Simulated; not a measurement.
# CH4FNO2: energies of removing a hydrogen

The task is energies of removing a hydrogen, for CH4FNO2.

Computed with an electronic-structure code through its Python package. Level of theory: B3LYP/def2-SVP.

## Step 1: Starting point

Bond lengths: N1–C2 1.413 Å, C2–O3 1.402 Å, C2–O4 1.344 Å, C2–F5 1.337 Å, N1–H6 1.058 Å, N1–H7 0.974 Å, O3–H8 0.961 Å, O4–H9 0.941 Å. Angles: N1–C2–O3 109.2°, N1–C2–O4 109.9°, N1–C2–F5 106.9°, O3–C2–O4 113.8°, O3–C2–F5 108.4°, O4–C2–F5 108.4°, C2–N1–H6 102.6°, C2–N1–H7 108.9°, H6–N1–H7 107.1°, C2–O3–H8 97.5°, C2–O4–H9 107.0°.

The script holds or builds the structure itself.

## Step 2: Script

bde_ch4fno2.py

```python
# -*- coding: utf-8 -*-
import dft as az


def single_point(molecule, charge=0, unpaired=0):
    calc = (
        molecule.calculation()
        .basis(gaussian="def2-SVP")
        .functional("b3lyp")
    )
    if charge:
        calc = calc.charge(charge)
    if unpaired:
        calc = calc.spin("collinear", total=unpaired)
    return calc.run(threads=1).report["free_energy_ev"]

def without(molecule, index):
    rest = az.Crystal.molecule()
    for i, site in enumerate(molecule.cartesian_sites):
        if i != index:
            rest = rest.atom(site.symbol, site.position_ang)
    return rest

mol = (
    az.Crystal.molecule()
    .atom("N", (0.7563, 0.5642, -0.6579))
    .atom("C", (-0.044, -0.1032, 0.2969))
    .atom("O", (-0.7822, -1.1087, -0.3428))
    .atom("O", (-0.8004, 0.7857, 0.9629))
    .atom("F", (0.7899, -0.682, 1.1671))
    .atom("H", (0.1189, 0.6124, -1.5009))
    .atom("H", (1.5059, -0.0091, -0.8983))
    .atom("H", (-0.8057, -1.7318, 0.389))
    .atom("H", (-0.6502, 1.6263, 0.567))
)

whole = single_point(mol, 0)
hydrogen = single_point(az.Crystal.molecule().atom("H", (0, 0, 0)), 0, 1)
print(f"E(molecule) = {whole:.5f} eV, E(H) = {hydrogen:.5f} eV")
for index in [6, 8]:
    radical = single_point(without(mol, index), 0, 1)
    print(f"H{index}: homolysis {23.060548 * (radical + hydrogen - whole):.1f} kcal/mol")
    anion = single_point(without(mol, index), -1)
    print(f"H{index}: loss of a proton {23.060548 * (anion - whole):.1f} kcal/mol")
```

## Step 3: The calls as engine input

The package turns the script's settings into the engine's input (first run):

```yaml
crystal:
  periodic: [false, false, false]
  atoms:
    - { symbol: "N", position_ang: [0.7563, 0.5642, -0.6579] }
    - { symbol: C, position_ang: [-0.044, -0.1032, 0.2969] }
    - { symbol: O, position_ang: [-0.7822, -1.1087, -0.3428] }
    - { symbol: O, position_ang: [-0.8004, 0.7857, 0.9629] }
    - { symbol: F, position_ang: [0.7899, -0.682, 1.1671] }
    - { symbol: H, position_ang: [0.1189, 0.6124, -1.5009] }
    - { symbol: H, position_ang: [1.5059, -0.0091, -0.8983] }
    - { symbol: H, position_ang: [-0.8057, -1.7318, 0.389] }
    - { symbol: H, position_ang: [-0.6502, 1.6263, 0.567] }
basis:
  gaussian:
    orbitals: def2-SVP
hamiltonian:
  xc: b3lyp
```

## Step 4: Launch

On the command line:

```
$ python bde_ch4fno2.py
```

What it wrote:

```text
E(molecule) = -9395.82831 eV, E(H) = -13.63995 eV
H6: homolysis 108.2 kcal/mol
H6: loss of a proton 406.5 kcal/mol
H8: homolysis 110.7 kcal/mol
H8: loss of a proton 386.7 kcal/mol
```

Run time: 22 s. Hardware: 1 thread of Intel Xeon Platinum 8488C (Sapphire Rapids), shared host; peak memory 0.28 GiB.

## Step 5: What changed from run to run

The engine's inputs for some of the other runs:

Run 2, against run 1:

```diff
@@ -4,9 +4 @@
-    - { symbol: "N", position_ang: [0.7563, 0.5642, -0.6579] }
-    - { symbol: C, position_ang: [-0.044, -0.1032, 0.2969] }
-    - { symbol: O, position_ang: [-0.7822, -1.1087, -0.3428] }
-    - { symbol: O, position_ang: [-0.8004, 0.7857, 0.9629] }
-    - { symbol: F, position_ang: [0.7899, -0.682, 1.1671] }
-    - { symbol: H, position_ang: [0.1189, 0.6124, -1.5009] }
-    - { symbol: H, position_ang: [1.5059, -0.0091, -0.8983] }
-    - { symbol: H, position_ang: [-0.8057, -1.7318, 0.389] }
-    - { symbol: H, position_ang: [-0.6502, 1.6263, 0.567] }
+    - { symbol: H, position_ang: [0.0, 0.0, 0.0] }
@@ -17,0 +10,3 @@
+magnetization:
+  spin_polarized: true
+  initial_magnetization: 1.0
```

Run 3, against run 1:

```diff
@@ -10 +9,0 @@
-    - { symbol: H, position_ang: [1.5059, -0.0091, -0.8983] }
@@ -17,0 +17,3 @@
+magnetization:
+  spin_polarized: true
+  initial_magnetization: 1.0
```

Run 5, against run 1:

```diff
@@ -12 +11,0 @@
-    - { symbol: H, position_ang: [-0.6502, 1.6263, 0.567] }
@@ -17,0 +17,3 @@
+magnetization:
+  spin_polarized: true
+  initial_magnetization: 1.0
```

## Step 6: What the script built

Run 6 starts from these 8 atoms:

```xyz
8

N     0.756    0.564   -0.658
C    -0.044   -0.103    0.297
O    -0.782   -1.109   -0.343
O    -0.800    0.786    0.963
F     0.790   -0.682    1.167
H     0.119    0.612   -1.501
H     1.506   -0.009   -0.898
H    -0.806   -1.732    0.389
```

## Step 7: What each run gave

From the records of these 6 runs:

| run | system | unpaired or total moment | energy (eV) | <S²> | SCF cycles | CPU time (s) |
| --- | --- | --- | --- | --- | --- | --- |
| 1 | CH4FNO2 | not set | -9395.8283 | 0.00 | 17 | 3 |
| 2 | H | 1 | -13.6399 | 0.75 | 6 | 0.07 |
| 3 | CH3FNO2 | 1 | -9377.4955 | 0.75 | 21 | 5.3 |
| 4 | CH3FNO2, charge -1 | not set | -9378.2014 | 0.00 | 18 | 2.3 |
| 5 | CH3FNO2 | 1 | -9377.3872 | 0.75 | 44 | 8.6 |
| 6 | CH3FNO2, charge -1 | not set | -9379.0597 | 0.00 | 18 | 2 |

Totals carry meaning only in balanced differences at one level of theory.

## Step 8: What came out

| quantity | value |
| --- | --- |
| weakest bond to hydrogen among those tried (homolysis) | H6 (counted from 0), 108.2 kcal/mol |
| easiest loss of a proton among those tried | H8, 386.7 kcal/mol |
| runs compared | 6 |

What this shows: The fragments aren't relaxed and zero-point energy is left out, so these aren't bond dissociation enthalpies. Losing a bare proton in the gas phase costs far more than homolysis, as charges must be parted. All 6 runs converged (6 to 44 cycles). What to keep in mind:
- The geometry is a force-field or estimated start, not a minimum of this method, and the basis set is short of its limit. All parts are taken at fixed geometry, without zero-point energy.
- b3lyp holds the VWN-RPA fit, as in Gaussian; the form of ORCA and Turbomole is b3lyp5.
- Anions want diffuse functions, which this basis lacks.
